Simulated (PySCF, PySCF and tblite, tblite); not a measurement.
# C5H10O2S: conformers and averaged spectra, part 2 of 4

PySCF and tblite. Atoms count from 0. The steps go on from the part before.

## 6. GFN2-xTB relaxation, conformer 9

The job: settings as JSON, then the geometry in Å.

```
{"job": {"xc": "GFN2-xTB", "basis": "xTB", "kind": "relax"}, "charge": 0, "multiplicity": 1}
C     -2.985700     0.432300     0.068000
C     -1.611900     0.515900    -0.542300
O     -1.312500     1.178700    -1.498300
O     -0.749000    -0.253500     0.134000
C      0.611100    -0.291800    -0.320000
C      1.202100    -1.611100     0.153200
C      1.340800     0.931200     0.237500
S      3.064700     1.051100    -0.332800
H     -3.720200     0.876900    -0.630300
H     -3.230800    -0.630800     0.288600
H     -2.980600     1.001000     1.027200
H      0.612900    -0.235200    -1.416500
H      0.577400    -2.432700    -0.186000
H      2.200400    -1.740800    -0.254900
H      1.244800    -1.633800     1.239800
H      1.329900     0.925700     1.327300
H      0.857700     1.838400    -0.126500
H      3.561500     0.116700     0.476000
```

What it wrote:

```text
step      E/eV     max force
  0    -740.01741    0.843
  1    -740.03994    0.411
  2    -740.04782    0.259
  3    -740.04872    0.128
  4    -740.04909    0.124
  5    -740.04920    0.065
  6    -740.04925    0.026
  7    -740.04928    0.016
  8    -740.04930    0.016
  9    -740.04931    0.011
 10    -740.04932    0.005
 11    -740.04932    0.006
 12    -740.04932    0.005
 13    -740.04932    0.004
 14    -740.04933    0.004
 15    -740.04933    0.004
```

The energy fell by 0.032 eV, and the atoms moved 0.01 Å (root mean square).

**GFN2-xTB relaxation, conformer 10**

The job: settings as JSON, then the geometry in Å.

```
{"job": {"xc": "GFN2-xTB", "basis": "xTB", "kind": "relax"}, "charge": 0, "multiplicity": 1}
C      2.655000    -1.245100     0.290700
C      1.450600    -0.340300     0.305500
O      1.420100     0.756600     0.797100
O      0.422900    -0.931300    -0.313400
C     -0.822300    -0.230800    -0.466000
C     -0.663900     0.995600    -1.357900
C     -1.420100     0.103500     0.901300
S     -3.195300     0.494400     0.792700
H      2.348200    -2.277900     0.568100
H      3.066900    -1.265700    -0.744800
H      3.414300    -0.850200     0.991500
H     -1.461700    -0.970500    -0.962400
H     -1.642100     1.401600    -1.601600
H     -0.071100     1.755600    -0.854900
H     -0.165300     0.713500    -2.282400
H     -0.903100     0.938300     1.370400
H     -1.358400    -0.771100     1.550300
H     -3.055200     1.735000     0.332800
```

What it wrote:

```text
step      E/eV     max force
  0    -740.02348    0.828
  1    -740.04516    0.402
  2    -740.05270    0.253
  3    -740.05356    0.125
  4    -740.05391    0.126
  5    -740.05403    0.056
  6    -740.05408    0.026
  7    -740.05411    0.014
  8    -740.05413    0.016
  9    -740.05414    0.010
 10    -740.05414    0.005
 11    -740.05415    0.005
 12    -740.05415    0.005
 13    -740.05415    0.004
 14    -740.05416    0.003
```

The energy fell by 0.031 eV, and the atoms moved 0.01 Å (root mean square).

## 7. Shieldings, conformer 1: PBE0/pcSseg-1

The job: settings as JSON, then the geometry in Å.

```
{"job": {"xc": "PBE0", "basis": "pcSseg-1", "kind": "nmr", "pop": true}, "charge": 0, "multiplicity": 1}
C      2.959765    -0.194435     0.196684
C      1.567754     0.279769     0.514407
O      1.294540     1.233237     1.194423
O      0.653648    -0.503947    -0.069214
C     -0.726300    -0.183216     0.150623
C     -1.534417    -1.453211    -0.056466
C     -1.136854     0.930888    -0.812382
S     -2.817235     1.538924    -0.471158
H      3.021302    -1.271532     0.323063
H      3.183495     0.040406    -0.841848
H      3.672483     0.308626     0.842472
H     -0.828740     0.181771     1.182384
H     -1.251192    -2.202973     0.676820
H     -2.592885    -1.232058     0.048185
H     -1.347843    -1.848237    -1.051851
H     -1.153762     0.562532    -1.837938
H     -0.447942     1.772417    -0.738419
H     -2.535138     2.081091     0.711002
```

What it wrote:

```text
coarse grid: 15432 points
cycle   1  E = -744.3935771222  dE =  1.073e+00  |g| = 9.005e-01  |ddm| = 3.694e+00
cycle   2  E = -744.1052844066  dE =  2.883e-01  |g| = 1.550e+00  |ddm| = 1.606e+00
cycle   3  E = -744.5352538646  dE = -4.300e-01  |g| = 2.724e-01  |ddm| = 1.157e+00
cycle   4  E = -744.5487536028  dE = -1.350e-02  |g| = 8.178e-02  |ddm| = 2.252e-01
cycle   5  E = -744.5497593468  dE = -1.006e-03  |g| = 2.639e-02  |ddm| = 6.025e-02
cycle   6  E = -744.5499043694  dE = -1.450e-04  |g| = 4.391e-03  |ddm| = 2.046e-02
cycle   7  E = -744.5499082398  dE = -3.870e-06  |g| = 1.235e-03  |ddm| = 4.047e-03
final grid: 143928 points
cycle   8  E = -744.6215089494  dE = -3.264e-05  |g| = 1.396e-02  |ddm| = 3.022e-02
cycle   9  E = -744.6214639810  dE =  4.497e-05  |g| = 2.087e-02  |ddm| = 2.232e-02
cycle  10  E = -744.6215457934  dE = -8.181e-05  |g| = 2.327e-03  |ddm| = 1.374e-02
cycle  11  E = -744.6215467570  dE = -9.636e-07  |g| = 5.008e-04  |ddm| = 1.633e-03
cycle  12  E = -744.6215467973  dE = -4.028e-08  |g| = 1.672e-04  |ddm| = 4.350e-04
cycle  13  E = -744.6215468028  dE = -5.490e-09  |g| = 3.570e-05  |ddm| = 1.633e-04
cycle  14  E = -744.6215468030  dE = -2.872e-10  |g| = 1.198e-05  |ddm| = 4.948e-05
converged SCF energy = -744.6215468030

GIAO shielding tensors (ppm)
atom      isotropic    diamagn.    paramagn.     s11        s22        s33       span
  0 C      163.418     248.663     -85.245    140.751    154.992    194.512     53.761
  1 C       10.516     251.577    -241.061    -91.092     49.667     72.972    164.064
  2 O     -112.005     405.021    -517.026   -402.347   -224.952    291.285    693.632
  3 O       94.837     405.410    -310.573    -69.673    171.134    183.051    252.724
  4 C      110.373     246.977    -136.604     73.579    104.531    153.010     79.431
  5 C      167.944     247.218     -79.274    156.900    159.774    187.157     30.257
  6 C      152.672     250.908     -98.236    130.452    156.061    171.503     41.051
  7 S      612.792    1055.231    -442.439    474.113    534.103    830.161    356.049
  8 H       29.559      29.050       0.508     25.302     29.236     34.137      8.835
  9 H       29.480      28.780       0.699     25.926     28.385     34.128      8.203
 10 H       29.856      27.171       2.685     25.632     28.188     35.750     10.119
 11 H       27.278      34.778      -7.500     24.849     27.739     29.247      4.398
 12 H       30.465      30.362       0.103     26.247     27.777     37.371     11.125
 13 H       29.314      29.489      -0.175     23.192     30.373     34.377     11.185
 14 H       30.698      30.825      -0.128     27.372     28.236     36.485      9.113
 15 H       30.037      31.805      -1.768     25.029     29.510     35.571     10.542
 16 H       28.491      32.930      -4.438     22.049     29.505     33.919     11.870
 17 H       30.121      30.350      -0.228     22.424     28.344     39.595     17.171
```

It took 78 s on 1 thread of AMD EPYC, shared host.

This run: HOMO -6.98 eV, LUMO 0.21 eV; dipole 2.11 D.

## 8. Shieldings, conformer 2: PBE0/pcSseg-1

The job: settings as JSON, then the geometry in Å.

```
{"job": {"xc": "PBE0", "basis": "pcSseg-1", "kind": "nmr", "pop": false}, "charge": 0, "multiplicity": 1}
C      2.675468     0.831931     0.297107
C      1.595001    -0.209570     0.418008
O      1.766508    -1.361624     0.709970
O      0.394395     0.325945     0.163299
C     -0.746520    -0.543361     0.230581
C     -0.947245    -1.257222    -1.099869
C     -1.941550     0.311575     0.632895
S     -2.339453     1.594932    -0.601886
H      3.640365     0.379924     0.503551
H      2.666095     1.249077    -0.706915
H      2.483176     1.636986     1.002231
H     -0.557730    -1.284968     1.019642
H     -1.803635    -1.922181    -1.032775
H     -1.121063    -0.532181    -1.891734
H     -0.063271    -1.843169    -1.338455
H     -1.754003     0.808553     1.584924
H     -2.833448    -0.306583     0.715105
H     -1.121850     2.128255    -0.617337
```

What it wrote:

```text
coarse grid: 15432 points
cycle   1  E = -744.3925934846  dE =  1.074e+00  |g| = 9.001e-01  |ddm| = 3.678e+00
cycle   2  E = -744.0974035533  dE =  2.952e-01  |g| = 1.560e+00  |ddm| = 1.624e+00
cycle   3  E = -744.5346379752  dE = -4.372e-01  |g| = 2.761e-01  |ddm| = 1.171e+00
cycle   4  E = -744.5484753372  dE = -1.384e-02  |g| = 8.159e-02  |ddm| = 2.233e-01
cycle   5  E = -744.5494618596  dE = -9.865e-04  |g| = 2.663e-02  |ddm| = 5.756e-02
cycle   6  E = -744.5496094331  dE = -1.476e-04  |g| = 4.615e-03  |ddm| = 2.053e-02
cycle   7  E = -744.5496137472  dE = -4.314e-06  |g| = 1.204e-03  |ddm| = 4.218e-03
final grid: 143928 points
cycle   8  E = -744.6211008609  dE = -2.998e-05  |g| = 1.407e-02  |ddm| = 3.025e-02
cycle   9  E = -744.6210542805  dE =  4.658e-05  |g| = 2.119e-02  |ddm| = 2.208e-02
cycle  10  E = -744.6211381798  dE = -8.390e-05  |g| = 2.402e-03  |ddm| = 1.363e-02
cycle  11  E = -744.6211392072  dE = -1.027e-06  |g| = 4.937e-04  |ddm| = 1.685e-03
cycle  12  E = -744.6211392473  dE = -4.002e-08  |g| = 1.621e-04  |ddm| = 4.337e-04
cycle  13  E = -744.6211392524  dE = -5.153e-09  |g| = 3.358e-05  |ddm| = 1.517e-04
cycle  14  E = -744.6211392527  dE = -2.528e-10  |g| = 1.210e-05  |ddm| = 4.560e-05
converged SCF energy = -744.6211392527

GIAO shielding tensors (ppm)
atom      isotropic    diamagn.    paramagn.     s11        s22        s33       span
  0 C      163.435     248.361     -84.927    140.614    155.088    194.602     53.987
  1 C       11.960     250.448    -238.488    -90.838     53.595     73.122    163.960
  2 O     -114.570     403.591    -518.161   -406.013   -224.227    286.531    692.543
  3 O      108.256     406.176    -297.920    -63.121    184.598    203.291    266.411
  4 C      115.623     245.495    -129.871     84.272    115.686    146.912     62.639
  5 C      168.532     249.155     -80.623    147.133    169.679    188.784     41.651
  6 C      149.509     249.120     -99.612    132.561    147.830    168.134     35.573
  7 S      652.903    1056.010    -403.106    529.754    574.782    854.175    324.421
  8 H       29.853      27.026       2.826     25.550     28.065     35.944     10.394
  9 H       29.541      29.278       0.263     25.530     29.277     33.817      8.287
 10 H       29.507      28.840       0.667     25.491     29.035     33.995      8.504
 11 H       26.459      33.281      -6.822     23.276     26.606     29.494      6.218
 12 H       31.132      30.458       0.673     26.603     28.080     38.712     12.108
 13 H       29.355      30.703      -1.348     24.516     30.561     32.989      8.473
 14 H       30.236      31.591      -1.355     25.220     29.730     35.759     10.539
 15 H       28.463      31.011      -2.548     22.116     27.990     35.283     13.167
 16 H       29.529      30.414      -0.885     24.233     27.789     36.565     12.332
 17 H       29.709      31.421      -1.712     20.914     29.296     38.918     18.004
```

Run time: 77 s. Hardware: 1 thread of AMD EPYC, shared host.

This run: HOMO -6.90 eV, LUMO 0.26 eV; dipole 0.99 D.

## 9. Shieldings, conformer 3: PBE0/pcSseg-1

The job: settings as JSON, then the geometry in Å.

```
{"job": {"xc": "PBE0", "basis": "pcSseg-1", "kind": "nmr", "pop": false}, "charge": 0, "multiplicity": 1}
C      2.699407     0.738750     0.177058
C      1.452120     0.102174     0.729060
O      1.277230    -0.199425     1.879161
O      0.542016    -0.078344    -0.236562
C     -0.717934    -0.652580     0.139079
C     -1.256929    -1.427081    -1.052467
C     -1.661710     0.452200     0.610152
S     -2.051028     1.659244    -0.702069
H      3.569735     0.319571     0.673558
H      2.757717     0.590980    -0.896582
H      2.667685     1.805788     0.390828
H     -0.539936    -1.323773     0.991271
H     -0.528859    -2.165798    -1.375610
H     -2.177398    -1.931758    -0.773497
H     -1.459448    -0.748650    -1.877330
H     -1.221229     0.989337     1.451129
H     -2.616707     0.028450     0.914836
H     -0.784360     1.893023    -1.037818
```

What it wrote:

```text
coarse grid: 15432 points
cycle   1  E = -744.3922600740  dE =  1.075e+00  |g| = 9.026e-01  |ddm| = 3.684e+00
cycle   2  E = -744.0956900023  dE =  2.966e-01  |g| = 1.565e+00  |ddm| = 1.609e+00
cycle   3  E = -744.5346684900  dE = -4.390e-01  |g| = 2.768e-01  |ddm| = 1.156e+00
cycle   4  E = -744.5485588529  dE = -1.389e-02  |g| = 8.310e-02  |ddm| = 2.268e-01
cycle   5  E = -744.5495940038  dE = -1.035e-03  |g| = 2.646e-02  |ddm| = 5.830e-02
cycle   6  E = -744.5497400237  dE = -1.460e-04  |g| = 4.595e-03  |ddm| = 2.031e-02
cycle   7  E = -744.5497443022  dE = -4.279e-06  |g| = 1.239e-03  |ddm| = 4.154e-03
final grid: 143928 points
cycle   8  E = -744.6209064138  dE = -2.948e-05  |g| = 1.404e-02  |ddm| = 3.001e-02
cycle   9  E = -744.6208589190  dE =  4.749e-05  |g| = 2.123e-02  |ddm| = 2.223e-02
cycle  10  E = -744.6209437297  dE = -8.481e-05  |g| = 2.426e-03  |ddm| = 1.381e-02
cycle  11  E = -744.6209447763  dE = -1.047e-06  |g| = 4.977e-04  |ddm| = 1.680e-03
cycle  12  E = -744.6209448171  dE = -4.079e-08  |g| = 1.626e-04  |ddm| = 4.380e-04
cycle  13  E = -744.6209448223  dE = -5.229e-09  |g| = 3.415e-05  |ddm| = 1.502e-04
cycle  14  E = -744.6209448226  dE = -2.597e-10  |g| = 1.210e-05  |ddm| = 4.563e-05
converged SCF energy = -744.6209448226

GIAO shielding tensors (ppm)
atom      isotropic    diamagn.    paramagn.     s11        s22        s33       span
  0 C      163.792     249.184     -85.392    142.135    155.713    193.529     51.393
  1 C       11.639     251.001    -239.362    -90.828     53.169     72.575    163.402
  2 O     -104.117     403.918    -508.035   -389.820   -230.997    308.466    698.287
  3 O      104.469     405.260    -300.791    -75.397    177.672    211.132    286.529
  4 C      116.959     245.896    -128.937     84.928    116.820    149.129     64.201
  5 C      168.333     247.139     -78.806    148.048    168.904    188.047     39.999
  6 C      150.932     251.141    -100.209    132.117    151.753    168.925     36.808
  7 S      663.754    1056.348    -392.594    538.246    585.172    867.844    329.598
  8 H       29.704      26.924       2.780     25.816     27.627     35.669      9.852
  9 H       29.693      29.978      -0.284     25.086     30.181     33.814      8.728
 10 H       29.436      28.207       1.229     26.310     27.763     34.234      7.924
 11 H       26.358      33.320      -6.962     23.121     26.500     29.452      6.330
 12 H       30.628      30.238       0.390     26.096     28.454     37.334     11.237
 13 H       30.995      29.597       1.398     26.510     27.968     38.508     11.999
 14 H       29.056      30.055      -1.000     24.087     30.609     32.470      8.383
 15 H       28.270      32.371      -4.102     22.247     28.190     34.371     12.124
 16 H       29.691      31.197      -1.506     24.540     27.684     36.848     12.308
 17 H       30.026      31.827      -1.801     21.069     29.979     39.029     17.960
```

Wall time 82 s (1 thread of AMD EPYC, shared host).

This run: HOMO -6.87 eV, LUMO 0.17 eV; dipole 1.54 D.

## 10. Shieldings, conformer 4: PBE0/pcSseg-1

The job: settings as JSON, then the geometry in Å.

```
{"job": {"xc": "PBE0", "basis": "pcSseg-1", "kind": "nmr", "pop": false}, "charge": 0, "multiplicity": 1}
C      2.427993     1.220037    -0.763801
C      1.567405     0.179389    -0.097409
O      1.962975    -0.694802     0.624152
O      0.277713     0.365381    -0.409186
C     -0.678583    -0.534131     0.171688
C     -0.723285    -1.837858    -0.618841
C     -2.024606     0.175027     0.147718
S     -2.051311     1.645525     1.226771
H      3.474664     0.963197    -0.635479
H      2.178606     1.283195    -1.819489
H      2.233900     2.188821    -0.308291
H     -0.371002    -0.738148     1.205645
H      0.253693    -2.313608    -0.590371
H     -1.454083    -2.512002    -0.181899
H     -0.992361    -1.638471    -1.653782
H     -2.803578    -0.482101     0.529238
H     -2.271320     0.488888    -0.866263
H     -1.054158     2.272525     0.609035
```

What it wrote:

```text
coarse grid: 15432 points
cycle   1  E = -744.3940175471  dE =  1.068e+00  |g| = 8.984e-01  |ddm| = 3.689e+00
cycle   2  E = -744.0965135864  dE =  2.975e-01  |g| = 1.563e+00  |ddm| = 1.634e+00
cycle   3  E = -744.5358466697  dE = -4.393e-01  |g| = 2.754e-01  |ddm| = 1.180e+00
cycle   4  E = -744.5495698324  dE = -1.372e-02  |g| = 8.171e-02  |ddm| = 2.203e-01
cycle   5  E = -744.5505567259  dE = -9.869e-04  |g| = 2.684e-02  |ddm| = 5.885e-02
cycle   6  E = -744.5507070092  dE = -1.503e-04  |g| = 4.449e-03  |ddm| = 2.061e-02
cycle   7  E = -744.5507109497  dE = -3.941e-06  |g| = 1.301e-03  |ddm| = 4.253e-03
final grid: 143928 points
cycle   8  E = -744.6219534276  dE = -2.834e-05  |g| = 1.447e-02  |ddm| = 2.975e-02
cycle   9  E = -744.6219042351  dE =  4.919e-05  |g| = 2.172e-02  |ddm| = 2.355e-02
cycle  10  E = -744.6219930402  dE = -8.881e-05  |g| = 2.419e-03  |ddm| = 1.448e-02
cycle  11  E = -744.6219940796  dE = -1.039e-06  |g| = 5.046e-04  |ddm| = 1.717e-03
cycle  12  E = -744.6219941210  dE = -4.141e-08  |g| = 1.683e-04  |ddm| = 4.379e-04
cycle  13  E = -744.6219941265  dE = -5.555e-09  |g| = 3.471e-05  |ddm| = 1.612e-04
cycle  14  E = -744.6219941268  dE = -2.615e-10  |g| = 1.306e-05  |ddm| = 5.025e-05
converged SCF energy = -744.6219941268

GIAO shielding tensors (ppm)
atom      isotropic    diamagn.    paramagn.     s11        s22        s33       span
  0 C      163.565     248.481     -84.916    140.605    155.655    194.434     53.829
  1 C       11.176     251.176    -239.999    -90.883     52.167     72.245    163.128
  2 O     -116.978     404.132    -521.110   -410.555   -229.106    288.728    699.283
  3 O      104.553     406.223    -301.669    -53.266    180.133    186.793    240.059
  4 C      109.564     245.959    -136.396     82.803    115.908    129.979     47.176
  5 C      165.326     249.205     -83.879    144.910    162.239    188.829     43.919
  6 C      150.615     250.238     -99.623    129.566    149.812    172.468     42.902
  7 S      611.073    1055.910    -444.837    465.306    563.274    804.638    339.332
  8 H       29.825      27.159       2.666     25.589     28.007     35.878     10.290
  9 H       29.605      29.240       0.366     25.508     29.225     34.082      8.574
 10 H       29.401      28.782       0.619     25.480     28.940     33.783      8.303
 11 H       26.975      33.531      -6.557     25.312     26.767     28.845      3.533
 12 H       29.675      31.357      -1.682     24.329     29.428     35.270     10.941
 13 H       30.812      30.351       0.461     26.459     28.367     37.610     11.150
 14 H       30.823      31.164      -0.341     27.473     28.773     36.224      8.751
 15 H       29.625      30.729      -1.104     23.641     29.414     35.822     12.181
 16 H       28.819      31.452      -2.633     23.240     29.051     34.164     10.924
 17 H       29.622      31.534      -1.911     21.265     29.788     37.813     16.547
```

It took 75 s on 1 thread of AMD EPYC, shared host.

Key values: HOMO -6.91 eV, LUMO 0.25 eV; dipole 2.32 D.

## 11. Shieldings, conformer 5: PBE0/pcSseg-1

The job: settings as JSON, then the geometry in Å.

```
{"job": {"xc": "PBE0", "basis": "pcSseg-1", "kind": "nmr", "pop": false}, "charge": 0, "multiplicity": 1}
C     -2.904729     0.410458    -0.079767
C     -1.528193    -0.168323     0.121303
O     -1.297351    -1.232901     0.628520
O     -0.601667     0.674196    -0.350610
C      0.788479     0.313918    -0.315629
C      1.091066    -0.881487    -1.209867
C      1.253824     0.085201     1.122489
S      3.068161     0.105517     1.252861
H     -2.912084     1.459398     0.201874
H     -3.164728     0.338259    -1.133782
H     -3.625013    -0.149855     0.507889
H      1.278199     1.210839    -0.716940
H      2.160956    -1.071887    -1.202340
H      0.571853    -1.763500    -0.844112
H      0.772875    -0.676707    -2.229164
H      0.943018    -0.896200     1.477697
H      0.849994     0.853014     1.783770
H      3.229656     1.384965     0.915548
```

What it wrote:

```text
coarse grid: 15432 points
cycle   1  E = -744.3878099559  dE =  1.072e+00  |g| = 9.014e-01  |ddm| = 3.691e+00
cycle   2  E = -744.0967771162  dE =  2.910e-01  |g| = 1.553e+00  |ddm| = 1.611e+00
cycle   3  E = -744.5293751303  dE = -4.326e-01  |g| = 2.809e-01  |ddm| = 1.170e+00
cycle   4  E = -744.5437164790  dE = -1.434e-02  |g| = 8.021e-02  |ddm| = 2.240e-01
cycle   5  E = -744.5446563223  dE = -9.398e-04  |g| = 2.695e-02  |ddm| = 5.716e-02
cycle   6  E = -744.5448069232  dE = -1.506e-04  |g| = 4.667e-03  |ddm| = 2.077e-02
cycle   7  E = -744.5448114483  dE = -4.525e-06  |g| = 1.134e-03  |ddm| = 4.522e-03
final grid: 143928 points
cycle   8  E = -744.6174578886  dE = -2.994e-05  |g| = 1.415e-02  |ddm| = 2.839e-02
cycle   9  E = -744.6174104642  dE =  4.742e-05  |g| = 2.133e-02  |ddm| = 2.268e-02
cycle  10  E = -744.6174959407  dE = -8.548e-05  |g| = 2.283e-03  |ddm| = 1.381e-02
cycle  11  E = -744.6174968602  dE = -9.195e-07  |g| = 5.143e-04  |ddm| = 1.629e-03
cycle  12  E = -744.6174969038  dE = -4.362e-08  |g| = 1.672e-04  |ddm| = 4.474e-04
cycle  13  E = -744.6174969093  dE = -5.472e-09  |g| = 3.322e-05  |ddm| = 1.535e-04
cycle  14  E = -744.6174969095  dE = -2.410e-10  |g| = 1.193e-05  |ddm| = 4.728e-05
converged SCF energy = -744.6174969095

GIAO shielding tensors (ppm)
atom      isotropic    diamagn.    paramagn.     s11        s22        s33       span
  0 C      162.467     248.625     -86.158    138.713    154.284    194.405     55.691
  1 C       10.354     252.127    -241.772    -90.327     52.339     69.051    159.378
  2 O     -123.619     405.515    -529.134   -416.147   -225.159    270.449    686.595
  3 O      102.864     405.417    -302.553    -45.554    152.785    201.361    246.915
  4 C      103.527     245.276    -141.749     70.753     89.407    150.421     79.668
  5 C      170.710     250.333     -79.623    157.014    166.969    188.147     31.133
  6 C      151.868     251.222     -99.354    130.120    156.724    168.760     38.640
  7 S      601.367    1054.712    -453.346    464.499    514.552    825.048    360.548
  8 H       29.655      29.138       0.517     25.563     29.260     34.141      8.578
  9 H       29.468      28.171       1.297     26.011     28.229     34.164      8.154
 10 H       29.951      27.543       2.408     25.903     28.271     35.680      9.777
 11 H       28.042      33.468      -5.426     24.181     29.417     30.527      6.346
 12 H       29.590      30.068      -0.478     23.616     30.331     34.823     11.207
 13 H       29.468      31.925      -2.457     24.757     29.433     34.213      9.456
 14 H       30.666      31.119      -0.453     26.724     27.909     37.366     10.642
 15 H       28.208      31.791      -3.582     21.603     28.750     34.272     12.669
 16 H       28.827      32.372      -3.545     21.904     30.107     34.470     12.566
 17 H       30.420      29.984       0.436     23.038     28.314     39.907     16.869
```

It took 70 s on 1 thread of AMD EPYC, shared host.

This run: HOMO -7.00 eV, LUMO 0.21 eV; dipole 2.80 D.

(Continued in part 3 of 4.)
